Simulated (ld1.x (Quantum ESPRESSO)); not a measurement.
**Mn: generating and testing a TM potential**

Aim: build the potential from the settings below, then test how well it stands in for the atom: other configurations, scattering, ghost states and the plane-wave cutoff that it needs.

The numbers are computed with ld1.x (Quantum ESPRESSO) 7.5 (PBE, scalar-relativistic, spin-unpolarised reference atom).

### 1 The atom and the settings

The settings as typed:

* element: manganese (Mn, Z = 25)
* type: norm-conserving Troullier–Martins (Kleinman–Bylander form)
* frozen core: [Ar]
* valence charge: 7
* reference configuration: 3d5 4s0 4p0 (charge +2)
* partial waves: 4s (bound, empty): rc 1.95 bohr; 3d (bound): rc 1.10 bohr; 4p (bound, empty): rc 2.45 bohr
* local potential: the p channel
* core correction: Bessel-smoothed model core, default radius (core density twice the valence density)

The outer shells as boxes (Hund's rule for the drawing; the calculation is spin-unpolarised):

```
[Ar] core
3d [↑ ][↑ ][↑ ][↑ ][↑ ]
4s [  ]
4p [  ][  ][  ]
```

An earlier all-electron run gives the scale for the radii.

All-electron outer shells of the reference configuration (PBE, scalar-relativistic, ld1.x):

```tsv
shell	level (eV)	outermost node (bohr)	outermost maximum (bohr)
3p	-72.43	0.31	0.75
3d	-24.32	–	0.76
4s	-19.44	1.04	2.27
4p	-13.89	1.14	2.67
4f	-3.78	–	6.48
```

### 2 Generation

File Mn.in:

```
 &input
   title='Mn', zed=25., rel=1, dft='PBE', iswitch=3,
   config='[Ar] 3d5 4s0 4p0',
   nld=3, rlderiv=2.65, eminld=-4.0, emaxld=5.0, deld=0.02
 /
 &inputp
   pseudotype=2, tm=.true., lloc=1,
   nlcc=.true., new_core_ps=.true.,
   file_pseudopw='Mn.UPF', file_wfcaegen='ae.wfc', file_wfcncgen='nc.wfc', file_beta='beta', file_chi='chi'
 /
3
4S  1  0   0.00   0.00  1.95  1.95  0.0
3D  3  2   5.00   0.00  1.10  1.10  0.0
4P  2  1   0.00   0.00  2.45  2.45  0.0
 &test
   configts(1)='3d5 4s0 4p0'
 /
```

On the command line:

```bash
ld1.x < Mn.in > Mn.out
```

What the program wrote to Mn.out (without the banner and most projector matrices):

```text
     Program LD1 v.7.5
     --------------------------- All-electron run ----------------------------

     Mn
     scalar relativistic calculation

     atomic number is 25.00
     dft =PBE   lsd =0 sic =0 latt =0  beta=0.20 tr2=1.0E-14
     Exchange-correlation= PBE
                           (   1   4   3   4   0   0   0)
     mesh =1187 r(mesh) = 100.09544 a.u. xmin = -7.00 dx = 0.01250
     1 Ry =  13.60569312 eV, c = 137.03599908

     n l     nl                  e(Ry)          e(Ha)          e(eV)
     1 0     1S 1( 2.00)      -473.8906      -236.9453     -6447.6104
     2 0     2S 1( 2.00)       -55.9732       -27.9866      -761.5538
     2 1     2P 1( 6.00)       -47.6148       -23.8074      -647.8325
     3 0     3S 1( 2.00)        -7.6219        -3.8110      -103.7016
     3 1     3P 1( 6.00)        -5.3235        -2.6617       -72.4293
     3 2     3D 1( 5.00)        -1.7873        -0.8937       -24.3180
     4 0     4S 1( 0.00)        -1.4286        -0.7143       -19.4372
     4 1     4P 1( 0.00)        -1.0211        -0.5106       -13.8934

     final scf error:  5.5E-15 reached in  26 iterations

     Etot =   -2314.829120 Ry,   -1157.414560 Ha,  -31494.854637 eV

     Ekin =    2340.434730 Ry,    1170.217365 Ha,   31843.236705 eV
     Encl =   -5496.060152 Ry,   -2748.030076 Ha,  -74777.707816 eV
     Eh   =     943.905242 Ry,     471.952621 Ha,   12842.485054 eV
     Exc  =    -103.108939 Ry,     -51.554469 Ha,   -1402.868580 eV

     normalization and overlap integrals

     s(1S/1S) =  1.000000  <r> =   0.0609  <r2> =    0.0050  r(max) =   0.0400
     s(2S/2S) =  1.000000  <r> =   0.2794  <r2> =    0.0922  r(max) =   0.2331
     s(2P/2P) =  1.000000  <r> =   0.2471  <r2> =    0.0751  r(max) =   0.1885
     s(3S/3S) =  1.000000  <r> =   0.8521  <r2> =    0.8380  r(max) =   0.7361
     s(3P/3P) =  1.000000  <r> =   0.9041  <r2> =    0.9633  r(max) =   0.7547
     s(3D/3D) =  1.000000  <r> =   1.1489  <r2> =    1.7076  r(max) =   0.7642
     s(4S/4S) =  1.000000  <r> =   2.5929  <r2> =    7.6133  r(max) =   2.2674
     s(4P/4P) =  1.000000  <r> =   3.0810  <r2> =   10.7833  r(max) =   2.6675

     ------------------------ End of All-electron run ------------------------

     --------------------- Generating NC pseudopotential ---------------------

      Generating local pot.: lloc=1, matching radius rcloc =   2.4500

      Computing core charge for nlcc:

       r > 1.04 : true rho core
      Core charge pseudized with two Bessel functions
      Integrated core pseudo-charge :  10.46

      Wfc   4S  rcut= 1.927  Using Troullier-Martins method

      Wfc   3D  rcut= 1.112  Using Troullier-Martins method

     ------------------- End of pseudopotential generation -------------------

     [... the all-electron block is printed once more ...]


     Computing logarithmic derivative in   2.65089
     Computing logarithmic derivative in   2.65089
     Computing the partial wave expansion
     R is outside the sphere for l=    0 j= 0.00
       no projector for channel:   1
     R is outside the sphere for l=    2 j= 0.00

     ---------------------- Testing the pseudopotential ----------------------

     Mn
     scalar relativistic calculation

     atomic number is 25.00   valence charge is  7.00
     dft =PBE   lsd =0 sic =0 latt =0  beta=0.20 tr2=1.0E-14
     mesh =1187 r(mesh) = 100.09544 xmin = -7.00 dx = 0.01250

     n l     nl             e AE (Ry)        e PS (Ry)    De AE-PS (Ry)
     3 2     3D   1( 5.00)       -1.78734       -1.78733       -0.00001
     1 0     4S   1( 0.00)       -1.42860       -1.42861        0.00000
     2 1     4P   1( 0.00)       -1.02115       -1.02114       -0.00000

     eps = 2.7E-16  iter =  5

     Etot =   -2314.829120 Ry,   -1157.414560 Ha,  -31494.854637 eV
     Etotps =   -48.298718 Ry,     -24.149359 Ha,    -657.137532 eV

     Ekin =      58.416926 Ry,      29.208463 Ha,     794.802773 eV
     Encl =     -37.413996 Ry,     -18.706998 Ha,    -509.043350 eV
     Ehrt =      20.097970 Ry,      10.048985 Ha,     273.446817 eV
     Ecxc =     -29.461530 Ry,     -14.730765 Ha,    -400.844532 eV
     (Ecc =     -19.817053 Ry,      -9.908526 Ha,    -269.624740 eV)
     Epseu=     -59.938089 Ry,     -29.969044 Ha,    -815.499240 eV

     ---------------------- End of pseudopotential test ----------------------
```

It took 7 s on 1 thread of AMD EPYC 7R43, shared host. (Generation and the later configuration tests together.)

All-electron and pseudo partial waves u(r) = r·R(r), from the program's wave files:

```
r (bohr)    4p AE   4p PS
   0.123   0.1634  0.0025
   0.245   0.0880  0.0098
   0.368  -0.0937  0.0221
   0.490  -0.2291  0.0392
   0.613  -0.2851  0.0612
   0.735  -0.2719  0.0878
   0.858  -0.2119  0.1192
   0.980  -0.1262  0.1548
   1.103  -0.0279  0.1949
   1.225   0.0718  0.2384
   1.348   0.1685  0.2852
   1.470   0.2574  0.3338
   1.593   0.3377  0.3836
   1.715   0.4074  0.4323
   1.838   0.4673  0.4790
   1.960   0.5167  0.5213
   2.083   0.5568  0.5581
   2.205   0.5876  0.5878
   2.328   0.6102  0.6102
   2.450   0.6252  0.6252
   2.573   0.6334  0.6334
   2.695   0.6356  0.6356
   2.818   0.6325  0.6325
   2.940   0.6249  0.6249
   3.063   0.6133  0.6133
   3.185   0.5984  0.5984
```

(Part 1 of 2 ends here.)
